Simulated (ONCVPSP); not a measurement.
# Cm: generating and testing an ONCV potential

Task: generate the file, and judge it by its errors in other configurations, its logarithmic derivatives, its ghosts and its cutoff.

Method: ONCVPSP 4.0.1.1 (patched build), PBE, scalar-relativistic.

### 1 The design

Typed settings, in words:

| Item | Value |
| --- | --- |
| element | curium (Cm, Z = 96) |
| type | optimised norm-conserving Vanderbilt (ONCV) |
| frozen core | [Xe] 4f14 5d10 |
| valence charge | 18 |
| reference configuration | 5f7 6s2 6p6 6d1 7s2 |
| partial waves | 6s+7s: rc 1.80 bohr, ncon 4, nbas 8, qcut 5 1/bohr, 2 projectors; 6p: rc 2.40 bohr, ncon 5, nbas 8, qcut 6.7 1/bohr, 2 projectors, debl 1.1 Ha; 6d: rc 3.80 bohr, ncon 5, nbas 10, qcut 4.8 1/bohr, 1 projector; 5f: rc 1.35 bohr, ncon 4, nbas 8, qcut 15.2 1/bohr, 2 projectors, debl 3.6 Ha |
| local potential | polynomial inside 1.25 bohr (lpopt 1, dvloc0 0 Ha) |
| core correction | Teter function, fcfact 3.25, rcfact 1.3 |

The outer shells as boxes (Hund's rule for the drawing; the calculation is spin-unpolarised):

```
[Xe] core
4f [↑↓][↑↓][↑↓][↑↓][↑↓][↑↓][↑↓]
5d [↑↓][↑↓][↑↓][↑↓][↑↓]
5f [↑ ][↑ ][↑ ][↑ ][↑ ][↑ ][↑ ]
6s [↑↓]
6p [↑↓][↑↓][↑↓]
6d [↑ ][  ][  ][  ][  ]
7s [↑↓]
```

### 2 Generating the potential

File Cm.dat:

```
# ATOM AND REFERENCE CONFIGURATION
# atsym  z   nc   nv     iexc    psfile
  Cm 96.00   13    5        4      upf
#
#   n    l    f
    1    0    2.00
    2    0    2.00
    2    1    6.00
    3    0    2.00
    3    1    6.00
    3    2   10.00
    4    0    2.00
    4    1    6.00
    4    2   10.00
    4    3   14.00
    5    0    2.00
    5    1    6.00
    5    2   10.00
    5    3    7.00
    6    0    2.00
    6    1    6.00
    6    2    1.00
    7    0    2.00
#
# PSEUDOPOTENTIAL AND OPTIMIZATION
# lmax
    3
#
#   l,   rc,      ep,       ncon, nbas, qcut
    0    1.80    0.00    4    8    5.00
    1    2.40    0.00    5    8    6.70
    2    3.80    0.00    5   10    4.80
    3    1.35    0.00    4    8   15.20
#
# LOCAL POTENTIAL
# lloc, lpopt,  rc(5),   dvloc0
    4    1    1.25    0.00
#
# VANDERBILT-KLEINMAN-BYLANDER PROJECTORs
# l, nproj, debl
    0    2    2.70
    1    2    1.10
    2    1    2.00
    3    2    3.60
#
# MODEL CORE CHARGE
# icmod, fcfact, rcfact
    3    3.25    1.30
#
# LOG DERIVATIVE ANALYSIS
# epsh1, epsh2, depsh
   -4.00    5.00    0.02
#
# OUTPUT GRID
# rlmax, drl
    6.00    0.01
#
# TEST CONFIGURATIONS
# ncnf
    4
# nvcnf
#   n    l    f
    5
    5    3    7.00
    6    0    2.00
    6    1    6.00
    6    2    1.00
    7    0    1.00
#
    5
    5    3    7.00
    6    0    2.00
    6    1    6.00
    6    2    1.00
    7    0    0.00
#
    5
    5    3    7.00
    6    0    2.00
    6    1    6.00
    6    2    0.00
    7    0    0.00
#
    5
    5    3    6.00
    6    0    2.00
    6    1    6.00
    6    2    2.00
    7    0    1.00
#
```

On the command line:

```sh
$ oncvpsp.x < Cm.dat > Cm.out
```

What the program wrote to Cm.out (without the consistency checks and plot data):

```text
ONCVPSP  (Optimized Norm-Conservinng Vanderbilt PSeudopotential)
scalar-relativistic version 4.0.1.1, modified

#   n    l    f        energy (Ha)
    1    0    2.00    -4.7401446E+03
    2    0    2.00    -9.0109618E+02
    2    1    6.00    -7.3588666E+02
    3    0    2.00    -2.3071916E+02
    3    1    6.00    -1.8536744E+02
    3    2   10.00    -1.4883270E+02
    4    0    2.00    -6.0355105E+01
    4    1    6.00    -4.5581797E+01
    4    2   10.00    -3.1686437E+01
    4    3   14.00    -1.7283674E+01
    5    0    2.00    -1.3756149E+01
    5    1    6.00    -9.0951791E+00
    5    2   10.00    -4.4482646E+00
    5    3    7.00    -2.4988151E-01
    6    0    2.00    -2.0598901E+00
    6    1    6.00    -9.5364642E-01
    6    2    1.00    -7.3749538E-02
    7    0    2.00    -1.6635620E-01

Reference configufation results
  iterations    31
  all-electron total energy (Ha)   -3.12256561D+04

Begin loop to  construct optimized pseudo wave functions
and semi-local pseudopoentials for all angular momenta

Calculating optimized projector #   1

 for l=   0

    Fraction of norm inside rc  0.860465
    Optimizing pswf for qcut=   5.00 a_B^-1,  ecut=  12.50 Ha
    Residual kinetic energy error=  1.37D-03 Ha

    Energy error per electron        Cutoff
         Ha          eV             Ha
         0.01000     0.27211        9.79
         0.00100     0.02721       14.64
         0.00010     0.00272       50.85
         0.00001     0.00027       61.63

Calculating optimized projector #   2

 for l=   0

    Fraction of norm inside rc  0.043331
    Optimizing pswf for qcut=   5.00 a_B^-1,  ecut=  12.50 Ha
    Residual kinetic energy error=  4.51D-04 Ha

    Energy error per electron        Cutoff
         Ha          eV             Ha
         0.01000     0.27211        7.93
         0.00100     0.02721       11.38
         0.00010     0.00272       20.47
         0.00001     0.00027       50.78

   Wellstate for l =  1  n =  7
     eigenvalue =   0.1464
     asymptotic potential =   0.6464
     half-point radius =  5.0750

Calculating optimized projector #   1

 for l=   1

    Fraction of norm inside rc  0.892017
    Optimizing pswf for qcut=   6.70 a_B^-1,  ecut=  22.45 Ha
    Residual kinetic energy error=  8.68D-07 Ha

    Energy error per electron        Cutoff
         Ha          eV             Ha
         0.01000     0.27211       10.98
         0.00100     0.02721       15.15
         0.00010     0.00272       17.98
         0.00001     0.00027       20.10

Calculating optimized projector #   2

 for l=   1

    Fraction of norm inside rc  0.097066
    Optimizing pswf for qcut=   6.70 a_B^-1,  ecut=  22.45 Ha
    Residual kinetic energy error=  5.05D-07 Ha

    Energy error per electron        Cutoff
         Ha          eV             Ha
         0.01000     0.27211        8.20
         0.00100     0.02721       13.63
         0.00010     0.00272       17.15
         0.00001     0.00027       19.63

Calculating optimized projector #   1

 for l=   2

    Fraction of norm inside rc  0.724432
    Optimizing pswf for qcut=   4.80 a_B^-1,  ecut=  11.52 Ha
    Residual kinetic energy error=  6.15D-10 Ha

    Energy error per electron        Cutoff
         Ha          eV             Ha
         0.01000     0.27211        4.01
         0.00100     0.02721        5.65
         0.00010     0.00272        7.02
         0.00001     0.00027        8.27

   Wellstate for l =  3  n =  7
     eigenvalue =   3.3501
     asymptotic potential =   3.8501
     half-point radius =  3.0004

Calculating optimized projector #   1

 for l=   3

    Fraction of norm inside rc  0.671118
    Optimizing pswf for qcut=  15.22 a_B^-1,  ecut= 115.75 Ha
    Residual kinetic energy error=  2.05D-08 Ha

    Energy error per electron        Cutoff
         Ha          eV             Ha
         0.01000     0.27211       57.72
         0.00100     0.02721       71.07
         0.00010     0.00272       82.27
         0.00001     0.00027       91.43

Calculating optimized projector #   2

 for l=   3

    Fraction of norm inside rc  0.076135
    Optimizing pswf for qcut=  15.22 a_B^-1,  ecut= 115.75 Ha
    Residual kinetic energy error=  6.74D-09 Ha

    Energy error per electron        Cutoff
         Ha          eV             Ha
         0.01000     0.27211       54.91
         0.00100     0.02721       69.75
         0.00010     0.00272       82.31
         0.00001     0.00027       92.43

Construct Vanderbilt / Kleinmman-Bylander projectors

B matrix Hermiticity error, ll=   0
   1   2    2.1682E-04

  Orthonormal projector coefficients  1.1813E+01  2.0406E+00

B matrix Hermiticity error, ll=   1
   1   2    1.1363E-04

  Orthonormal projector coefficients  8.5595E+00  9.8983E-01

B matrix Hermiticity error, ll=   3
   1   2   -7.2994E-04

  Orthonormal projector coefficients -1.0396E+01 -2.4045E+00

Model core correction analysis
  based on d2Exc/dn_idn_j

d2excae - all-electron derivatives

   -1.573484D-02   -1.537837D-02   -1.148866D-02   -3.873348D-03
   -1.951590D-03
   -1.537820D-02   -2.237477D-02   -1.769482D-02   -4.355264D-03
   -1.338604D-03
   -1.148846D-02   -1.769476D-02   -1.992043D-02   -9.036160D-03
   -3.172089D-03
   -3.873200D-03   -4.355156D-03   -9.036036D-03   -1.626891D-02
   -1.696286D-02
   -1.951287D-03   -1.338397D-03   -3.171348D-03   -1.696037D-02
   -2.337618D-02

d2excps - pseudofunction derivatives with no core correction

   -3.023217D-02   -2.409541D-02   -1.530681D-02   -4.427847D-03
   -2.747403D-03
   -2.409571D-02   -2.499842D-02   -1.932464D-02   -4.984071D-03
   -1.590718D-03
   -1.530683D-02   -1.932465D-02   -2.061411D-02   -9.269660D-03
   -3.328698D-03
   -4.427723D-03   -4.983986D-03   -9.269554D-03   -1.630081D-02
   -1.704013D-02
   -2.747158D-03   -1.590536D-03   -3.327949D-03   -1.703765D-02
   -2.341128D-02

rms 2nd derivative error    4.034659E-03

rmatch, rhocmatch    1.0514    9.9176

Teter function model core charge with specified parameters

d2excps - pseudofunction derivatives with core correction

   -2.167636D-02   -1.893167D-02   -1.342226D-02   -4.244301D-03
   -2.271813D-03
   -1.893158D-02   -2.157733D-02   -1.782860D-02   -4.847384D-03
   -1.313819D-03
   -1.342209D-02   -1.782854D-02   -1.992784D-02   -9.222954D-03
   -3.218028D-03
   -4.244155D-03   -4.847290D-03   -9.222834D-03   -1.630227D-02
   -1.702646D-02
   -2.271517D-03   -1.313609D-03   -3.217281D-03   -1.702398D-02
   -2.338381D-02

rms 2nd derivative error    1.670362E-03

Pseudoatom total energy  -96.166397

Diagnostic tests using Vanderbilt-Kleinman-Bylander pseudopotentials
  1 or more projectors used as specified by nproj input data

   l    rcore       rmatch      e in        delta e   norm test  slope test

   0   1.8013316   1.8560239  -2.0598901  -0.0000043   1.0001537   1.0001579
   0   1.8013316   1.8560239  -0.1663562   0.0000024   1.0000511   1.0000655

   1   2.4004725   2.4733561  -0.9536464  -0.0000006   1.0001056   1.0001087
   1   2.4004725   2.4733561   0.1463536   0.0000052   1.0002357   1.0002357

   2   3.8048826   3.9204070  -0.0737495  -0.0000001   0.9999998   1.0000018

   3   1.3517320   1.3927735  -0.2498815   0.0000066   1.0002118   1.0001858
   3   1.3517320   1.3927735   3.3501185   0.0000914   1.0005920   1.0005920

 Testing for bound ghosts
   n   l    E NL Schr. Eq   E Basis Diag.   E Cutoff

   1   0       -2.059894       -2.059891     81.23
   2   0       -0.166354       -0.092401     81.23

   2   1       -0.953647       -0.953644     52.77

   3   2       -0.073750       -0.073493     30.62

   4   3       -0.249875       -0.245917    212.68

 Testing for highly-localized positive-energy ghosts
       l    <radius>/rc     E Basis Diag.   E Cutoff

       0        0.205788        0.120698     81.23  WARNING - GHOST(+)

       1        0.549416        4.092972     52.77  WARNING - GHOST(+)

Test configuration 0

   n   l     f        eae           eps        diff
   1   0  2.0000-4740.14456048
   2   0  2.0000 -901.09617575
   2   1  6.0000 -735.88666350
   3   0  2.0000 -230.71916130
   3   1  6.0000 -185.36743884
   3   2 10.0000 -148.83270103
   4   0  2.0000  -60.35510509
   4   1  6.0000  -45.58179679
   4   2 10.0000  -31.68643659
   4   3 14.0000  -17.28367390
   5   0  2.0000  -13.75614870
   5   1  6.0000   -9.09517914
   5   2 10.0000   -4.44826456
   5   3  7.0000   -0.24988151   -0.24987490    6.61D-06
   6   0  2.0000   -2.05989006   -2.05989435   -4.29D-06
   6   1  6.0000   -0.95364642   -0.95364701   -5.86D-07
   6   2  1.0000   -0.07374954   -0.07374961   -7.32D-08
   7   0  2.0000   -0.16635620   -0.16635383    2.38D-06

    Total energies and differences
      AE_ref= -3.12256561D+04  AE_tst= -3.12256561D+04  dif=  0.00D+00
      PS_ref= -9.61663966D+01  PS_tst= -9.61663966D+01  dif=  4.97D-13
      PSP excitation error= -4.97D-13

Test configuration 1

   n   l     f        eae           eps        diff
   1   0  2.0000-4740.38169311
   2   0  2.0000 -901.33230017
   2   1  6.0000 -736.12279464
   3   0  2.0000 -230.95495246
   3   1  6.0000 -185.60323064
   3   2 10.0000 -149.06846491
   4   0  2.0000  -60.59098764
   4   1  6.0000  -45.81767896
   4   2 10.0000  -31.92229946
   4   3 14.0000  -17.51950372
   5   0  2.0000  -13.99198447
   5   1  6.0000   -9.33104959
   5   2 10.0000   -4.68413929
   5   3  7.0000   -0.48560175   -0.48586608   -2.64D-04
   6   0  2.0000   -2.29636862   -2.29644234   -7.37D-05
   6   1  6.0000   -1.18986085   -1.18970263    1.58D-04
   6   2  1.0000   -0.28776700   -0.28765121    1.16D-04
   7   0  1.0000   -0.36333840   -0.36334673   -8.33D-06

    Total energies and differences
      AE_ref= -3.12256561D+04  AE_tst= -3.12253936D+04  dif=  2.62D-01
      PS_ref= -9.61663966D+01  PS_tst= -9.59037754D+01  dif=  2.63D-01
      PSP excitation error= -1.60D-04

Test configuration 2

   n   l     f        eae           eps        diff
   1   0  2.0000-4740.65808961
   2   0  2.0000 -901.60723908
   2   1  6.0000 -736.39774501
   3   0  2.0000 -231.22917734
   3   1  6.0000 -185.87745222
   3   2 10.0000 -149.34267322
   4   0  2.0000  -60.86531688
   4   1  6.0000  -46.09200579
   4   2 10.0000  -32.19659781
   4   3 14.0000  -17.79373307
   5   0  2.0000  -14.26617465
   5   1  6.0000   -9.60530148
   5   2 10.0000   -4.95844782
   5   3  7.0000   -0.75912381   -0.75973982   -6.16D-04
   6   0  2.0000   -2.57127841   -2.57140683   -1.28D-04
   6   1  6.0000   -1.46269050   -1.46230282    3.88D-04
   6   2  1.0000   -0.53375787   -0.53344890    3.09D-04

    Total energies and differences
      AE_ref= -3.12256561D+04  AE_tst= -3.12249220D+04  dif=  7.34D-01
      PS_ref= -9.61663966D+01  PS_tst= -9.54319366D+01  dif=  7.34D-01
      PSP excitation error= -4.34D-04

Test configuration 3

psatom: WARNING lschvkbb convergence error n,l,iter=   3   2   3
ea(ii),et,emin,emax -7.374961E-02 -8.112457E-02 -8.112457E-02 -8.112457E-02
run_config: WARNING for fully non-local PS atom, stg. 1
 WARNING no output for configuration 4

Test configuration 4

   n   l     f        eae           eps        diff
   1   0  2.0000-4740.56773119
   2   0  2.0000 -901.52767142
   2   1  6.0000 -736.31754901
   3   0  2.0000 -231.16367451
   3   1  6.0000 -185.81195374
   3   2 10.0000 -149.27652582
   4   0  2.0000  -60.79728704
   4   1  6.0000  -46.02341157
   4   2 10.0000  -32.12794424
   4   3 14.0000  -17.72662806
   5   0  2.0000  -14.19348585
   5   1  6.0000   -9.52755611
   5   2 10.0000   -4.87042076
   5   3  6.0000   -0.63009030   -0.62975496    3.35D-04
   6   0  2.0000   -2.42083763   -2.42169842   -8.61D-04
   6   1  6.0000   -1.28323774   -1.28012948    3.11D-03
   6   2  2.0000   -0.32930106   -0.32684355    2.46D-03
   7   0  1.0000   -0.38616949   -0.38659881   -4.29D-04

    Total energies and differences
      AE_ref= -3.12256561D+04  AE_tst= -3.12251428D+04  dif=  5.13D-01
      PS_ref= -9.61663966D+01  PS_tst= -9.56529153D+01  dif=  5.13D-01
      PSP excitation error= -2.58D-04
```

It took 8 s on 1 thread of Neoverse-N1, shared host.

Partial waves on a coarse radial grid (AE all-electron, PS pseudo):

```tsv
r (bohr)	6d AE	6d PS	6s AE	6s PS
0.190	0.1046	0.0021	0.2828	0.0968
0.380	0.0110	0.0163	-0.2686	0.2292
0.570	-0.2383	0.0511	-0.5015	0.4183
0.760	-0.2083	0.1095	0.1762	0.6389
0.950	-0.0304	0.1879	0.7717	0.8337
1.140	0.1661	0.2782	1.0257	0.9565
1.330	0.3285	0.3694	1.0270	0.9788
1.520	0.4458	0.4512	0.9012	0.8912
1.710	0.5225	0.5163	0.7339	0.7336
1.900	0.5670	0.5609	0.5703	0.5702
2.090	0.5880	0.5855	0.4295	0.4295
2.280	0.5925	0.5928	0.3166	0.3166
2.470	0.5858	0.5874	0.2298	0.2298
2.660	0.5717	0.5733	0.1649	0.1649
2.850	0.5530	0.5540	0.1174	0.1174
3.040	0.5315	0.5320	0.0830	0.0830
3.230	0.5084	0.5085	0.0584	0.0584
3.420	0.4843	0.4844	0.0410	0.0410
3.610	0.4599	0.4599	0.0286	0.0286
3.800	0.4356	0.4356	0.0199	0.0199
3.990	0.4114	0.4114	0.0139	0.0139
4.180	0.3878	0.3878	0.0096	0.0096
4.370	0.3647	0.3647	0.0067	0.0067
4.560	0.3424	0.3424	0.0046	0.0046
4.750	0.3210	0.3210	0.0032	0.0032
4.940	0.3005	0.3005	0.0022	0.0022
```

Densities times 4π (e/bohr³); a dash where the program caps the true core:

```tsv
r (bohr)	pseudo valence	true core	model core
0.190	0.7199	–	30.32
0.570	11.11	–	18.42
0.950	11.19	18.91	6.443
1.330	6.213	1.537	1.115
1.710	2.739	0.1148	0.05907
2.090	1.059	0.00872	9.288e-05
2.470	0.441	0.000682	0.0002937
2.850	0.217	5.493e-05	1.622e-05
3.230	0.1245	4.53e-06	8.828e-06
3.610	0.07806	3.79e-07	2.742e-06
3.990	0.05064	0	4.059e-07
4.370	0.03304	0	0
4.750	0.02144	0	0
```

### 3 The configuration tests of the same run

1 test gave no usable energy difference (5f7 6s2 6p6 6d0 7s0).

The tests as a table, with energies relative to 5f7 6s2 6p6 6d1 7s2.

| valence configuration | charge | ΔE all-electron (eV) | error AE − PS (meV) |
| --- | --- | --- | --- |
| 5f7 6s2 6p6 6d1 7s1 | +1 | 7.142 | -4.4 |
| 5f7 6s2 6p6 6d1 7s0 | +2 | 19.974 | -12 |
| 5f6 6s2 6p6 6d2 7s1 | +1 | 13.966 | -7.0 |

### 4 Does it scatter like the atom?

Taken from the files of the generation run. The phase is arctan(r·R′/R) of the radial function R, unwrapped, with energies in Ha. A pole is an energy at which the radial function vanishes at the test radius. The pseudo phase is shifted by a multiple of π to meet the all-electron one at the reference energy. Levels narrower than the energy grid can be missing from the poles. The last column is the largest difference on the grid between −0.5 and +0.5 Ha.

| channel | radius (bohr) | reference (Ha) | poles AE | poles PS | window around the reference with phases within 0.05 rad (Ha) | largest difference near zero (rad) |
| --- | --- | --- | --- | --- | --- | --- |
| s | 1.82 | -0.17 | -1.18 | -1.18, 0.14 | below 0.1 | 3.141 |
| p | 2.43 | -0.95 | -0.61, 4.09 | -0.61, 3.67, 4.63 | below 3.8 | 0.000 |
| d | 3.85 | -0.07 | 0.09, 1.62, 4.14 | 0.08, 1.41, 2.46, 4.85 | below 0.5 | 0.010 |
| f | 1.37 | -0.25 | 1.37 | 1.37 | the whole range | 0.000 |

Phases (rad) along the scan:

```tsv
E (Ha)	s AE	s PS	d AE	d PS
-3.98	1.121	1.121	1.469	1.469
-3.50	0.944	0.944	1.461	1.461
-3.02	0.435	0.434	1.452	1.452
-2.54	-0.737	-0.737	1.439	1.439
-2.06	-1.289	-1.289	1.422	1.422
-1.58	-1.484	-1.484	1.396	1.396
-1.10	-1.585	-1.585	1.351	1.351
-0.62	-1.657	-1.657	1.237	1.237
-0.14	-1.719	-1.719	-0.573	-0.574
0.34	-1.786	-4.927	-1.887	-1.897
0.82	-1.869	-5.010	-4.243	-4.311
1.30	-1.996	-5.135	-4.630	-4.673
1.78	-2.229	-5.365	-4.746	-5.033
2.26	-2.746	-5.870	-4.895	-7.795
2.74	-3.581	-6.702	-6.888	-7.924
3.22	-4.096	-7.228	-7.713	-8.294
3.70	-4.325	-7.462	-7.808	-10.768
4.18	-4.444	-7.583	-7.858	-10.924
4.66	-4.517	-7.658	-7.908	-10.979
```

### 5 Convergence and ghost test

From the same output: the cutoffs (Ha) at which the residual kinetic energy of the hardest occupied pseudo-wave falls to 1 and 0.1 mHa per electron are 71 Ha and 82 Ha.

The program's own ghost test: no bound ghost flagged; GHOST(+) flagged for s at 3.3 eV, p at 111.4 eV.

Cutoff (Ha) at which the first wave of each channel reaches a given error (Ha per electron):

```tsv
error	s	p	d	f
1.0e-02	9.8	11.0	4.0	57.7
3.2e-03	11.3	13.2	4.9	64.7
1.0e-03	14.6	15.2	5.6	71.1
3.2e-04	34.8	16.6	6.4	76.9
1.0e-04	50.8	18.0	7.0	82.3
3.2e-05	55.7	19.0	7.7	86.9
1.0e-05	61.6	20.1	8.3	91.4
```

### 6 Summary of results

| quantity | value |
| --- | --- |
| cutoffs for 1 and 0.1 mHa per electron, occupied waves | 71 Ha and 82 Ha |
| bound ghosts | none found |
| GHOST(+) flags | s at 3 eV, p at 111 eV |
| largest test error (AE − PS) | -12 meV, for 5f7 6s2 6p6 6d1 7s0 (1 test unsolved) |
| largest phase difference near zero energy, channels read | 3.141 rad |
| rms error of d²Exc/dn², without and with the model core | 4.03 and 1.67 mHa |

In words: The worst unpolarised test, 5f7 6s2 6p6 6d1 7s0, is off by 12 meV on 20.0 eV; by total energies transferability rates as good where solved. Of the tests 1 gave no usable energy difference, which is a warning in itself. The potential is very hard: the looser tolerance needs 71 Ha. At the looser tolerance the 5f wave is the slowest; 6p needs 15 Ha. The program's ghost test flags no bound state. Of the channels read, s scatters worst near zero energy, by up to 3.14 rad. A step near π is an extra or missing state, not a misfit of shape. The pseudo curves have a pole with no partner nearby in the atom's: s at 0.14 Ha. At positive energy that is a spurious or a displaced resonance. The program also flags highly localised states, GHOST(+) (s, p).
